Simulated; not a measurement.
# CsI: the cost of one run

Computed with an electronic-structure code (DFT r²SCAN, frozen-core PAW, scalar-relativistic unless said, unless a step's input says otherwise).

## 1. The system as given

Symmetry: Fm-3m, No. 225, cubic system. The conventional cell has a = 7.810 Å, b = 7.810 Å, c = 7.810 Å, α = 90.00°, β = 90.00°, γ = 90.00°. Cs (site symmetry m-3m) has 6 I at 3.91 Å as nearest neighbours. Around I (site symmetry m-3m) lie 6 Cs at 3.91 Å.

As a file:

```xyz
2
Lattice="3.9051 3.9051 0.0000 -3.9051 3.9051 0.0000 0.0000 3.9051 3.9051" Properties=species:S:1:pos:R:3 pbc="T T T"
Cs    0.0000    0.0000    0.0000
I     0.0000    3.9051    0.0000
```

Cartesian axes are those of the input's lattice vectors. The structure goes back to a database entry.

## 2. Cell and atoms relaxed, PAW

The input, input.yaml:

```yaml
crystal:
  lattice:
    - [3.905081252, 3.905081252, 0.0]
    - [-3.905081252, 3.905081252, 0.0]
    - [0.0, 3.905081252, 3.905081252]
  atoms:
    - { symbol: Cs, position: [0.0, 0.0, 0.0] }
    - { symbol: I, position: [0.5, 0.5, 0.0] }
kpoints:
  mp_grid: { grid: [10, 10, 10] }
scf:
  occupations: { method: fermi_dirac, width: 0.1 }
hamiltonian:
  xc: r2scan
  pseudopotentials: { kind: paw }
relax:
  f_tol: 0.002
  max_steps: 80
  cell: {}
output:
  forces: true
  stress: true
```

On the command line:

```sh
dft run input.yaml --threads 1 --pin off --max-ram 3072MiB --backend cpu --events-out ev --progress --plain --runs-dir out
```

What time and memory should one allow on 1 thread of Arm Neoverse V2, shared host?

About 37 s, with a peak of 0.83 GiB.
